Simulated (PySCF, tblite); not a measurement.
# C6H14AlClS, a complex of two parts: infrared bands, NMR shifts, interaction energy, core binding energies and electronic excitations, part 2 of 4

tblite 0.8.0 and PySCF 2.14.0. Atoms count from 0, parts from 1. The steps go on from the part before.

### 4 Shielding tensors: PBE0/pcSseg-1

Job settings and geometry (Å):

```
{"job": {"kind": "nmr", "xc": "PBE0", "basis": "pcSseg-1"}, "charge": 0, "multiplicity": 1, "parts": [{"atoms": "0-12", "charge": 0, "multiplicity": 1}, {"atoms": "13-22", "charge": 0, "multiplicity": 1}]}
C     -0.743287    -0.050774     1.464967
C     -0.662470    -0.580788     0.067993
C      0.438924    -0.642297    -0.668320
S      2.015672    -0.098895    -0.088591
C      2.886810     0.086345    -1.663684
H     -1.583075     0.640066     1.557061
H     -0.907883    -0.869184     2.169722
H      0.175954     0.468137     1.741809
H     -1.595316    -0.942736    -0.356551
H      0.422880    -1.030285    -1.680094
H      2.918174    -0.851599    -2.214304
H      2.398281     0.851963    -2.261272
H      3.900110     0.402462    -1.426826
C      1.877305    -2.465949     2.520620
Al     3.190070    -1.929095     1.124956
C      4.928166    -1.029634     1.497479
Cl     3.353520    -3.411769    -0.442530
H      1.590550    -1.641777     3.182644
H      2.316772    -3.243525     3.158586
H      0.954059    -2.886059     2.107099
H      5.563334    -1.685276     2.107191
H      5.500168    -0.792627     0.593381
H      4.813042    -0.095372     2.058758
```

Method: GIAO PBE0/pcSseg-1 NMR shielding, non-relativistic, gas phase.

The log of the run:

```text
coarse grid: 20072 points
cycle   1  E = -1337.0411281037  dE =  5.085e-01  |g| = 6.132e-01  |ddm| = 4.163e+00
cycle   2  E = -1337.0172066266  dE =  2.392e-02  |g| = 6.900e-01  |ddm| = 1.245e+00
cycle   3  E = -1337.1415976140  dE = -1.244e-01  |g| = 8.172e-02  |ddm| = 6.821e-01
cycle   4  E = -1337.1429358735  dE = -1.338e-03  |g| = 4.443e-02  |ddm| = 1.146e-01
cycle   5  E = -1337.1433979924  dE = -4.621e-04  |g| = 1.071e-02  |ddm| = 3.989e-02
cycle   6  E = -1337.1434265643  dE = -2.857e-05  |g| = 2.202e-03  |ddm| = 1.328e-02
cycle   7  E = -1337.1434274841  dE = -9.199e-07  |g| = 5.680e-04  |ddm| = 2.351e-03
final grid: 177840 points
cycle   8  E = -1337.1970524910  dE = -4.923e-05  |g| = 1.033e-02  |ddm| = 3.262e-02
cycle   9  E = -1337.1970430801  dE =  9.411e-06  |g| = 1.186e-02  |ddm| = 1.739e-02
cycle  10  E = -1337.1970783701  dE = -3.529e-05  |g| = 8.538e-04  |ddm| = 1.003e-02
cycle  11  E = -1337.1970785227  dE = -1.526e-07  |g| = 3.533e-04  |ddm| = 1.213e-03
cycle  12  E = -1337.1970785519  dE = -2.925e-08  |g| = 1.070e-04  |ddm| = 3.596e-04
cycle  13  E = -1337.1970785548  dE = -2.804e-09  |g| = 2.377e-05  |ddm| = 1.184e-04
cycle  14  E = -1337.1970785549  dE = -1.264e-10  |g| = 5.549e-06  |ddm| = 2.362e-05
converged SCF energy = -1337.1970785549

GIAO shielding tensors (ppm)
atom      isotropic    diamagn.    paramagn.     s11        s22        s33       span
  0 C      165.819     252.535     -86.716    150.421    166.474    180.562     30.141
  1 C       41.950     259.146    -217.196    -74.777     39.823    160.804    235.580
  2 C       58.794     265.035    -206.241    -38.979     96.343    119.018    157.997
  3 S      527.560    1063.503    -535.943    387.765    515.979    678.937    291.172
  4 C      165.449     253.381     -87.932    148.155    159.283    188.908     40.753
  5 H       29.816      31.365      -1.549     25.466     26.727     37.257     11.790
  6 H       29.677      31.762      -2.084     25.001     29.105     34.926      9.926
  7 H       29.545      34.702      -5.157     25.618     30.495     32.523      6.905
  8 H       25.121      34.022      -8.901     22.800     24.665     27.898      5.098
  9 H       26.076      36.630     -10.554     22.685     26.135     29.408      6.723
 10 H       28.738      31.184      -2.445     23.300     28.551     34.364     11.064
 11 H       29.487      32.242      -2.754     23.814     26.696     37.952     14.137
 12 H       29.498      30.727      -1.229     23.963     27.669     36.861     12.897
 13 C      193.851     253.164     -59.313    190.439    191.824    199.290      8.852
 14 Al     389.679     796.340    -406.661    340.934    357.355    470.747    129.813
 15 C      194.588     250.730     -56.142    191.016    193.430    199.317      8.301
 16 Cl     978.102    1149.743    -171.642    916.448    974.009   1043.848    127.400
 17 H       32.419      32.829      -0.410     28.166     30.270     38.821     10.656
 18 H       31.853      26.957       4.896     27.057     28.671     39.832     12.775
 19 H       32.050      33.514      -1.464     28.217     30.371     37.562      9.345
 20 H       31.811      24.815       6.995     27.273     28.509     39.650     12.377
 21 H       32.091      28.830       3.261     27.448     30.656     38.169     10.721
 22 H       32.284      31.226       1.058     27.651     29.876     39.327     11.676

== part 1 alone, relaxed ==
coarse grid: 10928 points
cycle   1  E = -554.9721732183  dE =  3.934e-01  |g| = 3.238e-01  |ddm| = 3.171e+00
cycle   2  E = -554.9700710122  dE =  2.102e-03  |g| = 3.433e-01  |ddm| = 6.263e-01
cycle   3  E = -555.0005448488  dE = -3.047e-02  |g| = 6.592e-02  |ddm| = 3.434e-01
cycle   4  E = -555.0015493986  dE = -1.005e-03  |g| = 2.867e-02  |ddm| = 8.985e-02
cycle   5  E = -555.0017468152  dE = -1.974e-04  |g| = 6.493e-03  |ddm| = 2.654e-02
cycle   6  E = -555.0017569353  dE = -1.012e-05  |g| = 2.186e-03  |ddm| = 9.741e-03
cycle   7  E = -555.0017580464  dE = -1.111e-06  |g| = 4.672e-04  |ddm| = 2.421e-03
final grid: 99560 points
cycle   8  E = -555.0346917447  dE = -2.013e-05  |g| = 8.573e-03  |ddm| = 2.325e-02
cycle   9  E = -555.0346826471  dE =  9.098e-06  |g| = 1.038e-02  |ddm| = 1.581e-02
cycle  10  E = -555.0347101938  dE = -2.755e-05  |g| = 7.385e-04  |ddm| = 9.654e-03
cycle  11  E = -555.0347103362  dE = -1.424e-07  |g| = 2.159e-04  |ddm| = 9.700e-04
cycle  12  E = -555.0347103463  dE = -1.011e-08  |g| = 8.461e-05  |ddm| = 2.582e-04
cycle  13  E = -555.0347103481  dE = -1.777e-09  |g| = 1.916e-05  |ddm| = 9.327e-05
cycle  14  E = -555.0347103482  dE = -8.436e-11  |g| = 4.218e-06  |ddm| = 1.739e-05
converged SCF energy = -555.0347103482

GIAO shielding tensors (ppm)
atom      isotropic    diamagn.    paramagn.     s11        s22        s33       span
  0 C      167.815     248.443     -80.628    152.861    168.333    182.252     29.391
  1 C       58.422     254.776    -196.355    -50.646     67.034    158.877    209.523
  2 C       49.619     260.476    -210.857    -49.537     77.955    120.440    169.978
  3 S      519.272    1057.826    -538.554    356.503    486.260    715.055    358.552
  4 C      166.268     249.753     -83.485    148.983    161.474    188.349     39.366
  5 H       29.926      28.233       1.693     26.014     27.283     36.481     10.467
  6 H       29.897      28.402       1.495     26.060     27.174     36.456     10.396
  7 H       29.610      30.837      -1.227     24.300     31.797     32.733      8.433
  8 H       25.916      31.501      -5.584     23.464     25.442     28.844      5.379
  9 H       25.944      33.553      -7.609     22.852     25.835     29.146      6.294
 10 H       29.387      29.706      -0.318     24.277     27.391     36.495     12.218
 11 H       29.398      29.797      -0.399     24.178     27.385     36.630     12.452
 12 H       29.711      28.661       1.051     24.828     26.784     37.521     12.693

== part 2 alone, relaxed ==
coarse grid: 9144 points
cycle   1  E = -782.0450687842  dE = -2.384e-02  |g| = 5.054e-01  |ddm| = 2.656e+00
cycle   2  E = -782.0337054317  dE =  1.136e-02  |g| = 5.557e-01  |ddm| = 9.014e-01
cycle   3  E = -782.1140401619  dE = -8.033e-02  |g| = 2.128e-02  |ddm| = 4.699e-01
cycle   4  E = -782.1141166494  dE = -7.649e-05  |g| = 1.584e-02  |ddm| = 4.113e-02
cycle   5  E = -782.1141759572  dE = -5.931e-05  |g| = 1.467e-03  |ddm| = 1.663e-02
cycle   6  E = -782.1141763790  dE = -4.218e-07  |g| = 6.475e-04  |ddm| = 2.343e-03
final grid: 78288 points
cycle   7  E = -782.1351194555  dE = -1.619e-05  |g| = 6.476e-03  |ddm| = 1.293e-02
cycle   8  E = -782.1351162885  dE =  3.167e-06  |g| = 7.182e-03  |ddm| = 9.869e-03
cycle   9  E = -782.1351292526  dE = -1.296e-05  |g| = 4.647e-04  |ddm| = 5.345e-03
cycle  10  E = -782.1351292873  dE = -3.471e-08  |g| = 1.021e-04  |ddm| = 4.923e-04
cycle  11  E = -782.1351292899  dE = -2.576e-09  |g| = 2.359e-05  |ddm| = 1.366e-04
cycle  12  E = -782.1351292900  dE = -1.281e-10  |g| = 4.390e-06  |ddm| = 2.884e-05
converged SCF energy = -782.1351292900

GIAO shielding tensors (ppm)
atom      isotropic    diamagn.    paramagn.     s11        s22        s33       span
  0 C      191.329     252.492     -61.164    186.425    188.286    199.275     12.850
  1 Al     307.729     796.225    -488.496    202.850    317.779    402.559    199.708
  2 C      190.650     252.534     -61.884    184.716    187.337    199.897     15.181
  3 Cl     862.228    1149.329    -287.101    681.169    938.210    967.305    286.136
  4 H       31.624      29.803       1.821     27.665     28.597     38.608     10.943
  5 H       31.706      30.683       1.024     27.281     28.947     38.890     11.609
  6 H       31.476      29.356       2.119     26.780     29.192     38.455     11.675
  7 H       31.627      30.265       1.361     27.603     28.598     38.679     11.076
  8 H       31.434      29.314       2.120     26.535     29.326     38.441     11.905
  9 H       31.650      30.327       1.323     27.647     28.666     38.637     10.990
```

Run time: 62 s. Hardware: 1 thread of Intel Xeon 6975P-C, shared host; peak memory 1.1 GiB.

No reference compound was run at this level, so shieldings alone are listed.

```
atoms                          environment  σ (ppm)
   C1              carbon bonded to 2 C, H     42.0
   C2             carbon bonded to C, S, H     58.8
   C4              carbon bonded to S, 3 H    165.4
   C0              carbon bonded to C, 3 H    165.8
  C13             carbon bonded to Al, 3 H    193.9
  C15             carbon bonded to Al, 3 H    194.6
   H8   hydrogen on a carbon bonded to 2 C    25.12
   H9  hydrogen on a carbon bonded to C, S    26.08
  H10     hydrogen on a carbon bonded to S    28.74
  H11     hydrogen on a carbon bonded to S    29.49
  H12     hydrogen on a carbon bonded to S    29.50
   H7     hydrogen on a carbon bonded to C    29.55
   H6     hydrogen on a carbon bonded to C    29.68
   H5     hydrogen on a carbon bonded to C    29.82
  H20    hydrogen on a carbon bonded to Al    31.81
  H18    hydrogen on a carbon bonded to Al    31.85
  H19    hydrogen on a carbon bonded to Al    32.05
  H21    hydrogen on a carbon bonded to Al    32.09
  H22    hydrogen on a carbon bonded to Al    32.28
  H17    hydrogen on a carbon bonded to Al    32.42
   S3                                           528
 Al14                                         389.7
 Cl16                chlorine bonded to Al      978
```

Charges from the same density, by scheme (e):

```
atoms  Mulliken    IAO  Hirshfeld  ESP fit
   C0     -0.25  -0.43      -0.11    -0.18
   C1     -0.18  -0.12      -0.02     0.02
   C2     -0.24  -0.29      -0.06    -0.38
   S3     -0.06   0.31       0.18     0.09
   C4     -0.37  -0.50      -0.10    -0.61
  C13     -0.72  -0.79      -0.29    -0.75
 Al14      0.99   0.84       0.39     0.82
  C15     -0.72  -0.80      -0.29    -0.75
 Cl16     -0.47  -0.43      -0.28    -0.43
```

Mayer bond orders: C0–C1 1.08, C1–C2 1.91, C2–S3 0.96, S3–C4 0.98, C13–Al14 0.87, Al14–C15 0.86, Al14–Cl16 0.87.

What binding changes (parts relaxed alone, same level, their own basis):

```
atom  σ alone (ppm)  σ in the cluster  shift on binding (ppm)
Cl16         862.23            978.10                 -115.87
Al14         307.73            389.68                  -81.95
  C1          58.42             41.95                  +16.47
  C2          49.62             58.79                   -9.17
  S3         519.27            527.56                   -8.29
  H8          25.92             25.12                   +0.80
 H17          31.62             32.42                   -0.80
 H21          31.43             32.09                   -0.66
 H10          29.39             28.74                   +0.65
```

### 5 Counterpoise and decomposition: PBE0-D3(BJ)/def2-SVP

The job, as its differences from that of step 4:

```diff
@@ -1,2 +1,2 @@
-{"job": {"kind": "nmr", "xc": "PBE0", "basis": "pcSseg-1"}, "charge": 0, "multiplicity": 1, "parts": [{"atoms": "0-12", "charge": 0, "multiplicity": 1}, {"atoms": "13-22", "charge": 0, "multiplicity": 1}]}
+{"job": {"kind": "inter", "xc": "PBE0", "basis": "def2-SVP", "disp": "d3bj", "pairs": false}, "charge": 0, "multiplicity": 1, "parts": [{"atoms": "0-12", "charge": 0, "multiplicity": 1}, {"atoms": "13-22", "charge": 0, "multiplicity": 1}]}
 C     -0.743287    -0.050774     1.464967
```

Level: PBE0-D3(BJ)/def2-SVP interaction energy, counterpoise and uncorrected, gas phase.

The log of the run:

```text
part 1, own basis, geometry of the cluster
coarse grid: 10928 points
cycle   1  E = -554.7489729109  dE =  3.538e-01  |g| = 2.976e-01  |ddm| = 3.592e+00
cycle   2  E = -554.7490428391  dE = -6.993e-05  |g| = 3.083e-01  |ddm| = 6.963e-01
cycle   3  E = -554.7742328112  dE = -2.519e-02  |g| = 6.262e-02  |ddm| = 3.671e-01
cycle   4  E = -554.7751728094  dE = -9.400e-04  |g| = 2.600e-02  |ddm| = 9.797e-02
cycle   5  E = -554.7753405443  dE = -1.677e-04  |g| = 6.322e-03  |ddm| = 2.931e-02
cycle   6  E = -554.7753509307  dE = -1.039e-05  |g| = 1.783e-03  |ddm| = 1.051e-02
cycle   7  E = -554.7753517895  dE = -8.588e-07  |g| = 3.643e-04  |ddm| = 2.400e-03
final grid: 99560 points
cycle   8  E = -554.8350704113  dE = -1.821e-05  |g| = 8.342e-03  |ddm| = 2.908e-02
cycle   9  E = -554.8350616618  dE =  8.750e-06  |g| = 1.000e-02  |ddm| = 1.881e-02
cycle  10  E = -554.8350890402  dE = -2.738e-05  |g| = 7.351e-04  |ddm| = 1.135e-02
cycle  11  E = -554.8350891844  dE = -1.442e-07  |g| = 2.001e-04  |ddm| = 1.035e-03
cycle  12  E = -554.8350891939  dE = -9.508e-09  |g| = 6.857e-05  |ddm| = 2.977e-04
cycle  13  E = -554.8350891951  dE = -1.214e-09  |g| = 1.640e-05  |ddm| = 8.843e-05
cycle  14  E = -554.8350891952  dE = -6.264e-11  |g| = 3.553e-06  |ddm| = 1.881e-05
converged SCF energy = -554.8350891952

part 2, own basis, geometry of the cluster
coarse grid: 9144 points
cycle   1  E = -781.7251733508  dE = -7.754e-02  |g| = 4.910e-01  |ddm| = 2.935e+00
cycle   2  E = -781.7119378780  dE =  1.324e-02  |g| = 5.394e-01  |ddm| = 1.141e+00
cycle   3  E = -781.7950435440  dE = -8.311e-02  |g| = 2.287e-02  |ddm| = 5.945e-01
cycle   4  E = -781.7951633411  dE = -1.198e-04  |g| = 1.177e-02  |ddm| = 4.328e-02
cycle   5  E = -781.7952005190  dE = -3.718e-05  |g| = 2.184e-03  |ddm| = 1.651e-02
cycle   6  E = -781.7952019721  dE = -1.453e-06  |g| = 4.167e-04  |ddm| = 3.460e-03
final grid: 78288 points
cycle   7  E = -781.8850973001  dE = -1.105e-05  |g| = 6.106e-03  |ddm| = 1.472e-02
cycle   8  E = -781.8850935932  dE =  3.707e-06  |g| = 7.126e-03  |ddm| = 1.202e-02
cycle   9  E = -781.8851073269  dE = -1.373e-05  |g| = 2.864e-04  |ddm| = 6.589e-03
cycle  10  E = -781.8851073501  dE = -2.322e-08  |g| = 5.078e-05  |ddm| = 4.646e-04
cycle  11  E = -781.8851073507  dE = -6.518e-10  |g| = 1.864e-05  |ddm| = 9.422e-05
converged SCF energy = -781.8851073507

part 1, own basis, relaxed alone
coarse grid: 10928 points
cycle   1  E = -554.7486715852  dE =  3.543e-01  |g| = 2.991e-01  |ddm| = 3.589e+00
cycle   2  E = -554.7477935290  dE =  8.781e-04  |g| = 3.146e-01  |ddm| = 7.024e-01
cycle   3  E = -554.7741103368  dE = -2.632e-02  |g| = 6.438e-02  |ddm| = 3.763e-01
cycle   4  E = -554.7751126585  dE = -1.002e-03  |g| = 2.619e-02  |ddm| = 9.953e-02
cycle   5  E = -554.7752824880  dE = -1.698e-04  |g| = 6.415e-03  |ddm| = 2.919e-02
cycle   6  E = -554.7752932103  dE = -1.072e-05  |g| = 1.796e-03  |ddm| = 1.043e-02
cycle   7  E = -554.7752940797  dE = -8.694e-07  |g| = 3.644e-04  |ddm| = 2.341e-03
final grid: 99560 points
cycle   8  E = -554.8350078735  dE = -1.700e-05  |g| = 8.419e-03  |ddm| = 2.600e-02
cycle   9  E = -554.8349987707  dE =  9.103e-06  |g| = 1.012e-02  |ddm| = 1.897e-02
cycle  10  E = -554.8350269025  dE = -2.813e-05  |g| = 7.320e-04  |ddm| = 1.145e-02
cycle  11  E = -554.8350270467  dE = -1.442e-07  |g| = 2.037e-04  |ddm| = 1.036e-03
cycle  12  E = -554.8350270565  dE = -9.787e-09  |g| = 6.943e-05  |ddm| = 2.825e-04
cycle  13  E = -554.8350270577  dE = -1.244e-09  |g| = 1.693e-05  |ddm| = 8.900e-05
cycle  14  E = -554.8350270578  dE = -7.333e-11  |g| = 3.662e-06  |ddm| = 1.887e-05
converged SCF energy = -554.8350270578

part 2, own basis, relaxed alone
coarse grid: 9144 points
cycle   1  E = -781.7403485346  dE = -5.523e-02  |g| = 4.818e-01  |ddm| = 2.939e+00
cycle   2  E = -781.7325474529  dE =  7.801e-03  |g| = 5.107e-01  |ddm| = 1.066e+00
cycle   3  E = -781.8051541582  dE = -7.261e-02  |g| = 2.372e-02  |ddm| = 5.430e-01
cycle   4  E = -781.8052807669  dE = -1.266e-04  |g| = 1.164e-02  |ddm| = 4.488e-02
cycle   5  E = -781.8053169556  dE = -3.619e-05  |g| = 1.929e-03  |ddm| = 1.626e-02
cycle   6  E = -781.8053180523  dE = -1.097e-06  |g| = 3.842e-04  |ddm| = 2.993e-03
final grid: 78288 points
cycle   7  E = -781.8946709029  dE = -1.158e-05  |g| = 6.107e-03  |ddm| = 1.489e-02
cycle   8  E = -781.8946680201  dE =  2.883e-06  |g| = 6.932e-03  |ddm| = 1.192e-02
cycle   9  E = -781.8946808546  dE = -1.283e-05  |g| = 3.039e-04  |ddm| = 6.357e-03
cycle  10  E = -781.8946808799  dE = -2.525e-08  |g| = 4.558e-05  |ddm| = 4.789e-04
cycle  11  E = -781.8946808804  dE = -4.997e-10  |g| = 1.902e-05  |ddm| = 8.305e-05
converged SCF energy = -781.8946808804

cluster
final grid: 177840 points
cycle   1  E = -1336.7531914391  dE = -3.895e-02  |g| = 1.227e-01  |ddm| = 1.036e+00
cycle   2  E = -1336.7531293182  dE =  6.212e-05  |g| = 1.297e-01  |ddm| = 4.352e-01
cycle   3  E = -1336.7583863178  dE = -5.257e-03  |g| = 1.819e-02  |ddm| = 2.104e-01
cycle   4  E = -1336.7584664287  dE = -8.011e-05  |g| = 7.006e-03  |ddm| = 2.786e-02
cycle   5  E = -1336.7584780521  dE = -1.162e-05  |g| = 3.471e-03  |ddm| = 1.083e-02
cycle   6  E = -1336.7584811129  dE = -3.061e-06  |g| = 6.404e-04  |ddm| = 4.123e-03
cycle   7  E = -1336.7584812322  dE = -1.193e-07  |g| = 1.412e-04  |ddm| = 1.001e-03
cycle   8  E = -1336.7584812373  dE = -5.190e-09  |g| = 4.400e-05  |ddm| = 1.970e-04
cycle   9  E = -1336.7584812378  dE = -4.993e-10  |g| = 1.332e-05  |ddm| = 6.319e-05
converged SCF energy = -1336.7584812378

part 1 in the basis of the cluster
final grid: 177840 points
cycle   1  E = -554.8385355907  dE = -3.449e-03  |g| = 7.828e-03  |ddm| = 2.533e-01
cycle   2  E = -554.8385764203  dE = -4.083e-05  |g| = 3.740e-03  |ddm| = 2.867e-02
cycle   3  E = -554.8385801542  dE = -3.734e-06  |g| = 2.017e-03  |ddm| = 9.402e-03
cycle   4  E = -554.8385812984  dE = -1.144e-06  |g| = 7.370e-04  |ddm| = 3.615e-03
cycle   5  E = -554.8385814339  dE = -1.355e-07  |g| = 1.833e-04  |ddm| = 8.489e-04
cycle   6  E = -554.8385814422  dE = -8.326e-09  |g| = 6.057e-05  |ddm| = 2.551e-04
cycle   7  E = -554.8385814432  dE = -1.004e-09  |g| = 1.087e-05  |ddm| = 8.418e-05
cycle   8  E = -554.8385814433  dE = -3.706e-11  |g| = 2.010e-06  |ddm| = 2.220e-05
converged SCF energy = -554.8385814433

part 2 in the basis of the cluster
final grid: 177840 points
cycle   1  E = -781.8879599583  dE = -2.865e-03  |g| = 6.818e-03  |ddm| = 3.576e-01
cycle   2  E = -781.8879742013  dE = -1.424e-05  |g| = 5.368e-03  |ddm| = 2.451e-02
cycle   3  E = -781.8879824656  dE = -8.264e-06  |g| = 1.009e-03  |ddm| = 9.957e-03
cycle   4  E = -781.8879827838  dE = -3.181e-07  |g| = 2.663e-04  |ddm| = 1.817e-03
cycle   5  E = -781.8879828028  dE = -1.903e-08  |g| = 6.094e-05  |ddm| = 3.426e-04
cycle   6  E = -781.8879828038  dE = -9.734e-10  |g| = 1.305e-05  |ddm| = 7.868e-05
converged SCF energy = -781.8879828038

Interaction energy (kcal/mol)
  counterpoise      -25.098
  uncorrected       -29.103
  dispersion part    -5.070
  deformation         5.932
  binding           -19.166

Decomposition of the uncorrected value (kcal/mol)
  electrostatic     -33.567
  Pauli              37.294
  orbital           -27.760
  dispersion         -5.070

Charge of each part in the cluster: 0.135 -0.135
```

Wall time 50 s (1 thread of Intel Xeon 6975P-C, shared host); peak memory 0.73 GiB.

Contacts at this geometry (a selection, picked against the atoms' radii; other short pairs can be missing):

```
    atoms  distance (Å)  kind (by distance and angle)  angle (°)
S3···Al14          2.49              bonding distance          –
```

The decomposition goes in steps from the parts' own densities: electrostatics between them unchanged, then the rise on making their orbitals orthogonal (called Pauli here; it holds the exchange-correlation between the parts too, so it can be small or negative at long range), then orbital relaxation, then the dispersion term. Charges of the parts share the cluster's density out in proportion to the parts' own densities.

The SCF energies in the log hold no dispersion term; the tabulated energies do.

The parts:

```
part                SMILES  deformation (kcal/mol)  HOMO alone (eV)  charge in the cluster (e)
   1              C/C=C\SC                   -0.04            -5.78                      0.135
   2  [CH3][Al]([CH3])[Cl]                    5.97            -7.83                     -0.135
```

A deformation below zero shows that the part was relaxed at another level.

[end of part 2 of 4]
